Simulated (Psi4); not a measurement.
# AlClF2 (SMILES [F][Al]([F])[Cl]): PBE/def2-QZVPPD (density fitting, sweep point 7)

Aim: the vertical ionisation energy of AlClF2 at PBE/def2-QZVPPD (density fitting, sweep point 7), from 2 runs. Input form: a Python script.

The calculation is run with Psi4 1.11.

### 1 Starting point

AlClF2: 4 atoms, total charge 0, spin state singlet. As SMILES, `[F][Al]([F])[Cl]`. The shape is that of a PBE0-D4/def2-TZVP optimisation.

Bond lengths: F1–Al2 1.631 Å, Al2–F3 1.631 Å, Al2–Cl4 2.061 Å. Angles: F1–Al2–F3 119.0°, F1–Al2–Cl4 120.5°, F3–Al2–Cl4 120.5°.

### 2 The energy at PBE/def2-QZVPPD (density fitting, sweep point 7)

Contents of job.py:

```python
import psi4

psi4.set_memory('1600 MB')
psi4.set_num_threads(1)
psi4.set_output_file('output.dat', False)

mol = psi4.geometry("""
0 1
F      0.997200     0.721760     1.149640
Al     0.069280    -0.050750     0.053570
F      0.273490    -1.653820    -0.164660
Cl    -1.339980     0.982810    -1.038560
symmetry c1
""")

psi4.set_options({
    'puream': True,
    'scf_type': 'df',
    'dft_radial_points': 99,
    'dft_spherical_points': 590,
})

energy_value, wavefunction = psi4.energy('pbe/def2-QZVPPD', return_wfn=True)
print(f'pbe/def2-QZVPPD energy: {energy_value:.10f} Eh')
for k, v in sorted(psi4.core.scalar_variables().items()):
    print(f'{k:45s} {v:18.10f}')
```

Launch:

```console
$ python job.py
```

output.dat:

```text
[...]
  Running in c1 symmetry.
[...]
  Nuclear repulsion =  198.347935170660406
[...]
  Multiplicity = 1
[...]
  Nalpha       = 24
  Nbeta        = 24
[...]
    Number of basis functions: 287
[...]
   @DF-RKS iter   1:  -901.96187769510141   -3.69709e-01   2.96931e-03 DIIS/ADIIS
[...]
   @DF-RKS iter   9:  -902.17616126507949   -3.79953e-09   6.37610e-08 DIIS
[...]
    Orbital Energies [Eh]
    ---------------------
    Doubly Occupied:
       1A   -100.682466     2A    -55.439548     3A    -24.249276
       4A    -24.249275     5A     -9.194475     6A     -7.014239
       7A     -7.010319     8A     -7.009420     9A     -3.993370
      10A     -2.600363    11A     -2.593272    12A     -2.592609
      13A     -1.077591    14A     -1.069417    15A     -0.766056
      16A     -0.447505    17A     -0.409549    18A     -0.394362
      19A     -0.387284    20A     -0.373025    21A     -0.365876
      22A     -0.364524    23A     -0.321384    24A     -0.313113
[...]
  @DF-RKS Final Energy:  -902.17616126507949
   => Energetics <=
    Nuclear Repulsion Energy =            198.3479351706604064
    One-Electron Energy =               -1647.3515896936373792
    Two-Electron Energy =                 614.2898659244947339
    DFT Exchange-Correlation Energy =     -67.4623726665971759
    Empirical Dispersion Energy =           0.0000000000000000
    VV10 Nonlocal Energy =                  0.0000000000000000
    Total Energy =                       -902.1761612650794859
[...]
 Multipole Moments:
 ------------------------------------------------------------------------------------
     Multipole            Electronic (a.u.)      Nuclear  (a.u.)        Total (a.u.)
 ------------------------------------------------------------------------------------
 L = 1.  Multiply by 2.5417464519 to convert [e a0] to [Debye]
 Dipole X            :          0.6859799           -0.8142203           -0.1282404
 Dipole Y            :         -0.5029471            0.5972125            0.0942654
 Dipole Z            :          0.5313120           -0.6311056           -0.0997935
 Magnitude           :                                                    0.1878572
[...]
```

The script printed:

```text
pbe/def2-QZVPPD energy: -902.1761612651 Eh
CURRENT ENERGY                                   -902.1761612651
CURRENT REFERENCE ENERGY                         -902.1761612651
DD SOLVATION ENERGY                                 0.0000000000
DFT FUNCTIONAL TOTAL ENERGY                      -902.1761612651
DFT TOTAL ENERGY                                 -902.1761612651
DFT VV10 ENERGY                                     0.0000000000
DFT XC ENERGY                                     -67.4623726666
GRID ELECTRONS ALPHA                               23.9999984392
GRID ELECTRONS BETA                                23.9999984392
GRID ELECTRONS TOTAL                               47.9999968785
NUCLEAR REPULSION ENERGY                          198.3479351707
ONE-ELECTRON ENERGY                             -1647.3515896936
PCM POLARIZATION ENERGY                             0.0000000000
PE ENERGY                                           0.0000000000
SCF ITERATION ENERGY                             -902.1761612651
SCF ITERATIONS                                      9.0000000000
SCF TOTAL ENERGY                                 -902.1761612651
TWO-ELECTRON ENERGY                               614.2898659245
XC GRID RADIAL POINTS                              99.0000000000
XC GRID SPHERICAL POINTS                          590.0000000000
XC GRID TOTAL POINTS                           227616.0000000000
```

Wall time 37 s (1 thread of Intel Xeon at 2.70GHz, shared host); peak memory 1.1 GiB.

### 3 The doublet cation

Contents of run.py:

```python
import psi4

psi4.set_memory(1600000000)
psi4.set_num_threads(1)
psi4.core.set_output_file('alclf2.out', False)

mol = psi4.geometry("""
1 2
F      0.997200     0.721760     1.149640
Al     0.069280    -0.050750     0.053570
F      0.273490    -1.653820    -0.164660
Cl    -1.339980     0.982810    -1.038560
symmetry c1
""")

psi4.set_options(dict(reference='uks', puream=True, scf_type='df', dft_radial_points=99, dft_spherical_points=590, maxiter=100))

e_tot, wfn = psi4.energy("pbe/def2-QZVPPD", return_wfn=True)
print('E =', round(e_tot, 9))
```

Launch:

```console
$ python run.py
```

alclf2.out:

```text
[...]
  Running in c1 symmetry.
[...]
  Nuclear repulsion =  198.347935170660406
[...]
  Multiplicity = 2
[...]
  Nalpha       = 24
  Nbeta        = 23
[...]
    Number of basis functions: 287
[...]
   @DF-UKS iter   1:  -901.50037245377712    9.17959e-02   2.81545e-03 DIIS/ADIIS
[...]
   @DF-UKS iter  12:  -901.72695851535934   -1.90799e-08   9.68236e-07 DIIS
[...]
   @S^2 Observed:                7.525142914E-01
[...]
    Orbital Energies [Eh]
    ---------------------
    Alpha Occupied:
       1A   -101.011772     2A    -55.694167     3A    -24.504451
       4A    -24.504450     5A     -9.519871     6A     -7.346327
       7A     -7.336031     8A     -7.331399     9A     -4.246955
      10A     -2.853257    11A     -2.847580    12A     -2.846070
      13A     -1.324438    14A     -1.316440    15A     -1.077722
      16A     -0.697464    17A     -0.655548    18A     -0.654355
      19A     -0.634598    20A     -0.627910    21A     -0.623826
      22A     -0.612173    23A     -0.608623    24A     -0.603566
    Alpha Virtual:
      25A     -0.310483    26A     -0.270112    27A     -0.201403
[...]
  @DF-UKS Final Energy:  -901.72695851535934
   => Energetics <=
    Nuclear Repulsion Energy =            198.3479351706604064
    One-Electron Energy =               -1634.3665714748781284
    Two-Electron Energy =                 601.3972974808490335
    DFT Exchange-Correlation Energy =     -67.1056196919905830
    Empirical Dispersion Energy =           0.0000000000000000
    VV10 Nonlocal Energy =                  0.0000000000000000
    Total Energy =                       -901.7269585153593425
[...]
 Multipole Moments:
 ------------------------------------------------------------------------------------
     Multipole            Electronic (a.u.)      Nuclear  (a.u.)        Total (a.u.)
 ------------------------------------------------------------------------------------
 L = 1.  Multiply by 2.5417464519 to convert [e a0] to [Debye]
 Dipole X            :          0.0812747           -0.8142203           -0.7329456
 Dipole Y            :         -0.0594129            0.5972125            0.5377996
 Dipole Z            :          0.0626229           -0.6311056           -0.5684827
 Magnitude           :                                                    1.0721988
[...]
```

The script printed:

```text
E = -901.726958515
```

It took 89 s on 1 thread of Intel Xeon at 2.70GHz, shared host; peak memory 1.1 GiB.

### 4 Outcome

Level: PBE/def2-QZVPPD (density fitting, sweep point 7).

```
                                          quantity          value
                      singlet AlClF2: total energy  -902.17616 Eh
                     singlet AlClF2: dipole moment         0.48 D
                       singlet AlClF2: HOMO energy       -8.52 eV
                       singlet AlClF2: LUMO energy       -2.41 eV
                     singlet AlClF2: HOMO–LUMO gap        6.11 eV
                      doublet cation: total energy  -901.72696 Eh
doublet cation: HOMO energy (highest over α and β)      -16.18 eV
 doublet cation: LUMO energy (lowest over α and β)      -15.74 eV
                              doublet cation: ⟨S²⟩          0.753
vertical ionisation energy (to the doublet cation)      12.223 eV
```

**Reading.** The vertical ionisation energy comes to 12.22 eV (282 kcal/mol). The negative HOMO energy of the first species, 8.52 eV, lies 3.70 eV below that difference.
